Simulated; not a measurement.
# SF4 (sulfur tetrafluoride) at B3LYP/6-31G(d) (Cartesian functions)

What is the electronic atomisation energy of SF4 (sulfur tetrafluoride) at B3LYP/6-31G* (Cartesian functions)? 

The results are computed with an electronic-structure code.

37 further runs of the same task are left out: 37 set aside as unsound or not needed.

## 1. Starting point

SF4: 5 atoms, total charge 0, spin state singlet. SMILES: `FS(F)(F)F`. The coordinates come from a PBE0-D4/def2-TZVP relaxation.

Bond lengths: F1–S2 1.553 Å, S2–F3 1.649 Å, S2–F4 1.649 Å, S2–F5 1.553 Å. Angles: F1–S2–F3 87.6°, F1–S2–F4 87.6°, F1–S2–F5 101.3°, F3–S2–F4 172.5°, F3–S2–F5 87.6°, F4–S2–F5 87.6°.

## 2. A single-point energy at B3LYP/6-31G(d) (Cartesian functions)

run.yaml reads:

```yaml
crystal:
  periodic: [false, false, false]
  atoms:
    - symbol: F
      position_ang: [-0.561200, -0.228000, 1.172800]
    - symbol: S
      position_ang: [0.064000, -0.357400, -0.243000]
    - symbol: F
      position_ang: [1.536700, -0.462000, 0.491400]
    - symbol: F
      position_ang: [-1.440100, -0.077300, -0.858200]
    - symbol: F
      position_ang: [0.400600, 1.124600, -0.563100]
basis:
  gaussian: {orbitals: "6-31G*"}
accuracy: high
hamiltonian: {xc: {name: B3LYP}}
output: {orbitals: {seedname: orbitals}}
```

The run is started by

```bash
dft run run.yaml --threads 1 --pin off --max-ram 3480MiB --events-out events.jsonl --progress --plain --runs-dir runs
```

The program printed:

```text
Warning: RAYON_NUM_THREADS=1 ignored (pool sized by the plan → 1); use --threads N
Functional definition: B3LYP
  name "B3LYP"
  parameter a0 = 0.2
  parameter ax = 0.72
  parameter ac = 0.81
  exchange = (1 - a0 - ax)*slater_x + ax*b88_x + a0*exact_x
  correlation = (1 - ac)*vwn_rpa_c + ac*lyp_c
1649 factors; integrals over basis functions are off by at most 3.4e-9 eV
mean field evaluation 1: about -21694.2427 eV, gradient 5.9e1 eV
mean field evaluation 2: about -21682.6740 eV, gradient 1.1e2 eV
mean field evaluation 4: about -21699.7436 eV, gradient 4.5e0 eV
mean field evaluation 8: about -21699.8979 eV, gradient 5.7e-2 eV
mean field evaluation 16: about -21699.8979 eV, gradient 2.9e-5 eV
mean field -21699.89787563 eV, -797.4565382102 hartree, gradient 6.2e-8 eV, S^2 0.000000; 0 other end points of the search recorded, 0 dependent functions left out
reference -21699.89790056 eV, -797.4565391264 hartree; 26, 26 occupied and 53, 53 virtual orbitals, 1649 factors
Total energy: -21699.89790056 eV, -797.4565391264 hartree
```

It took 6.3 s on 1 thread of Arm Neoverse V1, shared host; peak memory 0.24 GiB.

## 3. The F atom

run.yaml reads:

```yaml
crystal:
  periodic: [false, false, false]
  atoms:
    - {symbol: F, position_ang: [0.000000, 0.000000, 0.000000]}
basis:
  gaussian: {orbitals: "6-31G*"}
magnetization: {spin_polarized: true, initial_magnetization: 1}
hamiltonian: {xc: {name: B3LYP}}
accuracy: high
```

Run the same way, it converges to -99.71554 Eh (log not shown).

## 4. The S atom, same level

job.yaml reads:

```yaml
crystal:
  periodic: [false, false, false]
  atoms:
    - symbol: S
      position_ang: [0.000000, 0.000000, 0.000000]
basis:
  gaussian: {orbitals: "6-31G*"}
magnetization: {spin_polarized: true, initial_magnetization: 2}
hamiltonian: {xc: {name: B3LYP}}
accuracy: high
```

Run the same way, it converges to -398.10499 Eh (log not shown).

## 5. Results

At B3LYP/6-31G* (Cartesian functions):

| quantity | value |
| --- | --- |
| molecule: total energy | -797.45654 Eh |
| molecule: HOMO energy | -9.08 eV |
| molecule: LUMO energy | -1.70 eV |
| molecule: HOMO–LUMO gap | 7.38 eV |
| F atom: total energy | -99.71554 Eh |
| F atom: ⟨S²⟩ | 0.751 |
| S atom: total energy | -398.10499 Eh |
| S atom: ⟨S²⟩ | 2.002 |
| electronic atomisation energy | 13.317 eV |

What this shows: Taking the molecule apart into free atoms costs 13.32 eV (1285 kJ/mol), before zero-point energy and without spin-orbit coupling.
